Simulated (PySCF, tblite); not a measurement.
# C3H8BrGeN: geometry, infrared bands and NMR shifts

What infrared bands and NMR shifts should C3H8BrGeN (`C=C[CH2][Ge@H]([NH2])[Br]`) show?

The runs use tblite 0.8.0 and PySCF 2.14.0, with density-fitted response routines of our own; the level of theory stands in each step. All values are computed, except where a source is named. Atoms count from 0, in the outputs and in this text.

**1. The molecule as given**

14 atoms, charge 0, multiplicity 1; geometry from: force field or distance geometry start.

Bonds of the start (Å): C0–C1 1.35, C1–C2 1.47, C2–Ge3 1.93, Ge3–N4 1.84, Ge3–Br5 2.33, C0–H6 1.07, C0–H7 1.10, C1–H8 1.11, C2–H9 1.11, C2–H10 1.11, Ge3–H11 1.54, N4–H12 1.04, N4–H13 1.03.

**2. Relaxing the molecule with GFN2-xTB**

The job: settings as JSON, then the geometry in Å.

```
{"job": {"kind": "relax", "xc": "GFN2-xTB", "basis": "xTB"}, "charge": 0, "multiplicity": 1}
C      1.919900     1.043300     0.474700
C      1.342900    -0.140500     0.198000
C      0.381300    -0.300600    -0.903100
Ge    -1.299400    -0.903400    -0.163200
N     -2.193200     0.475200     0.671700
Br    -0.800400    -2.605100     1.348800
H      2.618300     1.191400     1.267600
H      1.643900     1.914300    -0.141100
H      1.617000    -1.020900     0.822000
H      0.216600     0.704000    -1.341300
H      0.768800    -0.974600    -1.696100
H     -2.194100    -1.428600    -1.307400
H     -2.306100     1.295300     0.048200
H     -1.716200     0.749800     1.539100
```

Command:

```sh
> OMP_NUM_THREADS=1 python probes_run.py task.json out
```

The driver reads the jobs from task.json and runs them one after another.

The log of the run:

```text
step      E/eV     max force
  0    -528.97752    2.129
  1    -529.07116    1.422
  2    -529.10742    0.771
  3    -529.13181    0.431
  4    -529.15436    0.393
  5    -529.17310    0.427
  6    -529.19280    0.385
  7    -529.20798    0.360
  8    -529.22486    0.343
  9    -529.23857    0.318
 10    -529.24764    0.202
 11    -529.25313    0.182
 12    -529.25768    0.196
 13    -529.26246    0.193
 14    -529.26614    0.166
 15    -529.26824    0.097
 16    -529.26978    0.127
 17    -529.27161    0.147
 18    -529.27360    0.112
 19    -529.27547    0.111
 20    -529.27737    0.118
 21    -529.27983    0.200
 22    -529.28292    0.213
 23    -529.28560    0.122
 24    -529.28707    0.091
 25    -529.28785    0.081
 26    -529.28866    0.109
 27    -529.28959    0.096
 28    -529.29038    0.075
 29    -529.29090    0.054
 30    -529.29130    0.052
 31    -529.29170    0.063
 32    -529.29210    0.077
 33    -529.29243    0.061
 34    -529.29266    0.043
 35    -529.29287    0.045
 36    -529.29308    0.051
 37    -529.29328    0.059
 38    -529.29343    0.041
 39    -529.29353    0.027
 40    -529.29360    0.027
 41    -529.29369    0.033
 42    -529.29378    0.032
 43    -529.29386    0.024
 44    -529.29392    0.018
 45    -529.29397    0.020
 46    -529.29403    0.028
 47    -529.29409    0.023
 48    -529.29415    0.023
 49    -529.29421    0.019
 50    -529.29426    0.021
 51    -529.29434    0.027
 52    -529.29444    0.027
 53    -529.29452    0.025
 54    -529.29459    0.024
 55    -529.29465    0.026
 56    -529.29471    0.022
 57    -529.29478    0.021
 58    -529.29483    0.017
 59    -529.29488    0.017
 60    -529.29492    0.019
 61    -529.29498    0.023
 62    -529.29504    0.023
 63    -529.29510    0.029
 64    -529.29516    0.028
 65    -529.29521    0.022
 66    -529.29526    0.020
 67    -529.29531    0.019
 68    -529.29538    0.028
 69    -529.29544    0.026
 70    -529.29549    0.015
 71    -529.29554    0.020
 72    -529.29560    0.026
 73    -529.29571    0.041
 74    -529.29584    0.043
 75    -529.29596    0.026
 76    -529.29604    0.026
 77    -529.29610    0.023
 78    -529.29618    0.031
 79    -529.29629    0.033
 80    -529.29639    0.031
 81    -529.29646    0.019
 82    -529.29651    0.019
 83    -529.29656    0.021
 84    -529.29660    0.018
 85    -529.29664    0.014
 86    -529.29666    0.016
 87    -529.29669    0.013
 88    -529.29672    0.014
 89    -529.29676    0.013
 90    -529.29677    0.008
```

Relaxation path: (not every step is listed)

```csv
step,energy from step 0 (eV),largest force (eV/Å)
0,0.0000,2.1289
1,-0.0936,1.4216
2,-0.1299,0.7707
3,-0.1543,0.4310
4,-0.1768,0.3927
5,-0.1956,0.4272
6,-0.2153,0.3851
7,-0.2305,0.3598
8,-0.2473,0.3431
15,-0.2907,0.0973
22,-0.3054,0.2133
29,-0.3134,0.0539
36,-0.3156,0.0512
43,-0.3163,0.0245
50,-0.3167,0.0209
57,-0.3173,0.0207
64,-0.3176,0.0278
71,-0.3180,0.0205
78,-0.3187,0.0307
85,-0.3191,0.0143
86,-0.3191,0.0155
87,-0.3192,0.0133
88,-0.3192,0.0145
89,-0.3192,0.0125
90,-0.3193,0.0076
```

Distances of close pairs at the start and the end, largest changes first:

| bond | before (Å) | after (Å) | change (Å) |
| --- | --- | --- | --- |
| C2–Ge3 | 1.933 | 2.024 | +0.092 |
| Ge3–Br5 | 2.330 | 2.283 | -0.048 |
| C1–H8 | 1.113 | 1.084 | -0.030 |
| Ge3–N4 | 1.843 | 1.813 | -0.030 |
| N4–H12 | 1.036 | 1.008 | -0.028 |
| C0–C1 | 1.346 | 1.322 | -0.023 |
| C0–H7 | 1.102 | 1.079 | -0.023 |
| C2–H10 | 1.111 | 1.090 | -0.021 |

The next job starts from the end point, and lists it.

**3. Vibrational analysis with GFN2-xTB**

The job: settings as JSON, then the geometry in Å.

```
{"job": {"kind": "ir", "xc": "GFN2-xTB", "basis": "xTB"}, "charge": 0, "multiplicity": 1}
C      1.845295     1.114136     0.501914
C      1.472336    -0.099476     0.132017
C      0.526669    -0.379009    -0.978076
Ge    -1.302659    -0.824499    -0.233975
N     -2.138006     0.446272     0.753675
Br    -1.058244    -2.544358     1.246942
H      2.517463     1.274523     1.327001
H      1.509835     1.995391    -0.022763
H      1.829507    -0.966630     0.674664
H      0.415482     0.486567    -1.630894
H      0.866209    -1.225103    -1.574878
H     -2.324928    -1.277877    -1.269605
H     -2.462439     1.271351     0.273224
H     -1.697195     0.728238     1.618663
```

The log of the run:

```text
mode    cm-1     km/mol
  1      33.8      1.49
  2      62.1      0.90
  3      95.3      6.80
  4     146.4      6.50
  5     150.1      8.86
  6     174.8     27.43
  7     245.7     10.05
  8     286.2      8.42
  9     396.5      3.29
 10     477.1      2.21
 11     517.2    215.82
 12     604.5    132.63
 13     610.4    130.80
 14     654.1     55.59
 15     690.9    112.26
 16     757.0     34.16
 17     782.8    161.71
 18     886.8      9.51
 19     948.5      8.67
 20    1014.6     12.60
 21    1034.5     26.55
 22    1146.5     21.46
 23    1177.7      7.09
 24    1291.8      1.30
 25    1406.9      3.75
 26    1441.6      2.38
 27    1485.5     47.07
 28    1699.8      8.76
 29    1813.6    455.65
 30    2972.8     29.49
 31    2977.3     12.85
 32    3044.4     32.38
 33    3087.0     32.28
 34    3128.6     31.73
 35    3425.2      4.57
 36    3467.3      3.14
```

Which atoms move in the most intense modes:

```csv
cm⁻¹,km/mol,atoms
517,215.8,"N4 32 %, H13 29 %, H12 22 %"
604,132.6,H11 84 %
610,130.8,H11 52 %
654,55.6,"N4 43 %, H12 26 %, Ge3 10 %"
691,112.3,"H11 23 %, C1 18 %, C2 17 %, H6 12 %"
783,161.7,"H13 23 %, H12 20 %, H11 18 %, H10 10 %"
1486,47.1,"H13 47 %, H12 45 %"
1814,455.6,H11 98 %
```

**4. Shielding tensors: PBE0/pcSseg-1**

Settings changed since step 3:

```diff
@@ -1,2 +1,2 @@
-{"job": {"kind": "ir", "xc": "GFN2-xTB", "basis": "xTB"}, "charge": 0, "multiplicity": 1}
+{"job": {"kind": "nmr", "xc": "PBE0", "basis": "pcSseg-1"}, "charge": 0, "multiplicity": 1}
 C      1.845295     1.114136     0.501914
```

Level: GIAO PBE0/pcSseg-1 NMR shielding, non-relativistic, gas phase.

The log of the run:

```text
coarse grid: 55184 points
cycle   1  E = -4823.6808106529  dE = -1.357e+00  |g| = 1.198e+00  |ddm| = 3.539e+00
cycle   2  E = -4823.6112503793  dE =  6.956e-02  |g| = 1.181e+00  |ddm| = 1.297e+00
cycle   3  E = -4823.7878368356  dE = -1.766e-01  |g| = 2.298e-01  |ddm| = 9.157e-01
cycle   4  E = -4823.7961478412  dE = -8.311e-03  |g| = 6.984e-02  |ddm| = 1.972e-01
cycle   5  E = -4823.7970540927  dE = -9.063e-04  |g| = 2.025e-02  |ddm| = 6.770e-02
cycle   6  E = -4823.7971437934  dE = -8.970e-05  |g| = 4.380e-03  |ddm| = 1.843e-02
cycle   7  E = -4823.7971477718  dE = -3.978e-06  |g| = 1.541e-03  |ddm| = 4.528e-03
final grid: 113704 points
cycle   8  E = -4823.7971463013  dE =  8.011e-07  |g| = 2.421e-03  |ddm| = 3.441e-03
cycle   9  E = -4823.7971437812  dE =  2.520e-06  |g| = 3.993e-03  |ddm| = 4.956e-03
cycle  10  E = -4823.7971477216  dE = -3.940e-06  |g| = 2.228e-04  |ddm| = 3.087e-03
cycle  11  E = -4823.7971477339  dE = -1.235e-08  |g| = 2.924e-05  |ddm| = 2.130e-04
cycle  12  E = -4823.7971477341  dE = -1.564e-10  |g| = 7.896e-06  |ddm| = 3.024e-05
converged SCF energy = -4823.7971477341

GIAO shielding tensors (ppm)
atom      isotropic    diamagn.    paramagn.     s11        s22        s33       span
  0 C       65.636     254.781    -189.145    -46.019     86.176    156.750    202.770
  1 C       45.592     256.841    -211.249    -77.679     48.436    166.020    243.699
  2 C      148.460     252.391    -103.931    131.359    152.770    161.252     29.893
  3 Ge    1276.209    2754.006   -1477.797   1146.078   1319.999   1362.550    216.472
  4 N      248.972     320.583     -71.611    204.088    246.834    295.994     91.906
  5 Br    2707.586    3124.593    -417.007   2426.809   2785.944   2910.006    483.198
  6 H       26.400      29.874      -3.474     23.095     25.250     30.854      7.759
  7 H       26.433      32.329      -5.896     22.390     25.595     31.314      8.925
  8 H       25.236      31.756      -6.520     22.158     23.610     29.940      7.781
  9 H       29.778      32.404      -2.626     25.780     27.939     35.615      9.835
 10 H       29.300      30.257      -0.957     25.631     27.263     35.006      9.374
 11 H       25.690      27.151      -1.462     18.855     20.219     37.996     19.141
 12 H       31.723      31.883      -0.160     23.428     25.560     46.182     22.754
 13 H       30.711      32.823      -2.112     23.433     27.291     41.408     17.975
```

It took 58 s on 1 thread of Arm Neoverse N1, shared host; peak memory 0.81 GiB.

Shifts follow as δ = σ(reference) − σ, with reference shieldings (ppm) from runs at the same level and on the same kind of geometry: 1H TMS 31.72, 13C TMS 186.9, 15N NH3 267.7, 73Ge GeMe4 1331, 79Br HBr 2622. The references are single molecules in the gas phase, so shifts against H2O, NH3, PH3, H3PO4 or CFCl3 are not on the usual liquid scales and can be off by tens of ppm. Atoms listed in one row are averaged.

| atoms | environment | σ (ppm) | δ (ppm) |
| --- | --- | --- | --- |
| C1 | alkene CH | 45.6 | 141.3 |
| C0 | terminal =CH2 carbon | 65.6 | 121.3 |
| C2 | allylic sp3 CH2 bonded to Ge | 148.5 | 38.5 |
| H8 | hydrogen on an alkene CH | 25.24 | 6.48 |
| H11 | hydrogen on a germanium bonded to C, Br, N | 25.69 | 6.03 |
| H6 | hydrogen on a terminal =CH2 carbon | 26.40 | 5.32 |
| H7 | hydrogen on a terminal =CH2 carbon | 26.43 | 5.28 |
| H10 | hydrogen on an allylic sp3 CH2 bonded to Ge | 29.30 | 2.42 |
| H9 | hydrogen on an allylic sp3 CH2 bonded to Ge | 29.78 | 1.94 |
| H12, H13 | hydrogen on a nitrogen bonded to Ge | 31.22 | 0.50 |
| Ge3 | germanium bonded to C, Br, N, H | 1276 | 55 |
| N4 | nitrogen bonded to Ge, 2 H | 249.0 | 18.8 |
| Br5 | bromine bonded to Ge | 2708 | -86 |

The run also stored atomic charges by several schemes (e):

| atoms | Mulliken | IAO | Hirshfeld | ESP fit |
| --- | --- | --- | --- | --- |
| C0 | -0.15 | -0.34 | -0.11 | -0.56 |
| C1 | -0.23 | -0.13 | -0.05 | 0.08 |
| C2 | -0.43 | -0.51 | -0.15 | -0.47 |
| Ge3 | 0.83 | 0.86 | 0.41 | 0.50 |
| N4 | -0.65 | -0.80 | -0.32 | -0.97 |
| Br5 | -0.38 | -0.28 | -0.15 | -0.18 |

Mayer bond orders: C0–C1 1.96, C1–C2 1.04, C2–Ge3 0.88, Ge3–N4 1.00, Ge3–Br5 0.90.

**5. What came out**

| quantity | value |
| --- | --- |
| strongest single infrared mode (GFN2-xTB) | 1814 cm⁻¹, 456 km/mol |
| zero-point energy (GFN2-xTB) | 63.1 kcal/mol |
| 13C shifts against TMS (PBE0/pcSseg-1) | 141.3, 121.3, 38.5 ppm |
| 1H shifts against TMS (PBE0/pcSseg-1, means over atoms taken as alike) | 6.48, 6.03, 5.32, 5.28, 2.42, 1.94, 0.50 ppm |
| 73Ge shifts against GeMe4 (PBE0/pcSseg-1) | 55 ppm |
| 15N shifts against NH3 (PBE0/pcSseg-1) | 18.8 ppm |
| 79Br shifts against HBr (PBE0/pcSseg-1) | -86 ppm |

What this shows: The optimisation took 90 steps and gained 0.319 eV; among the close pairs (by a distance rule), C2–Ge3 changed most, from 1.933 to 2.024 Å. No mode is imaginary among the 36: a minimum at this level. The strongest single mode, at 1814 cm⁻¹, moves mainly H11. GFN2-xTB is a fitted tight-binding method: band positions and strengths are rough. Its intensities can rank the bands wrongly. The most deshielded carbon is C1 (alkene CH), at 141.3 ppm: the olefinic region. H8 (hydrogen on an alkene CH) lies farthest downfield among hydrogen, at 6.48 ppm; attached to an sp2 carbon and in the plane of the double bond. At PBE0/pcSseg-1: The widest tensor belongs to Br5: span 483 ppm, with a paramagnetic part of -417 ppm. Spin-orbit coupling is left out, which matters for shieldings and couplings at and beside the heavy atoms.
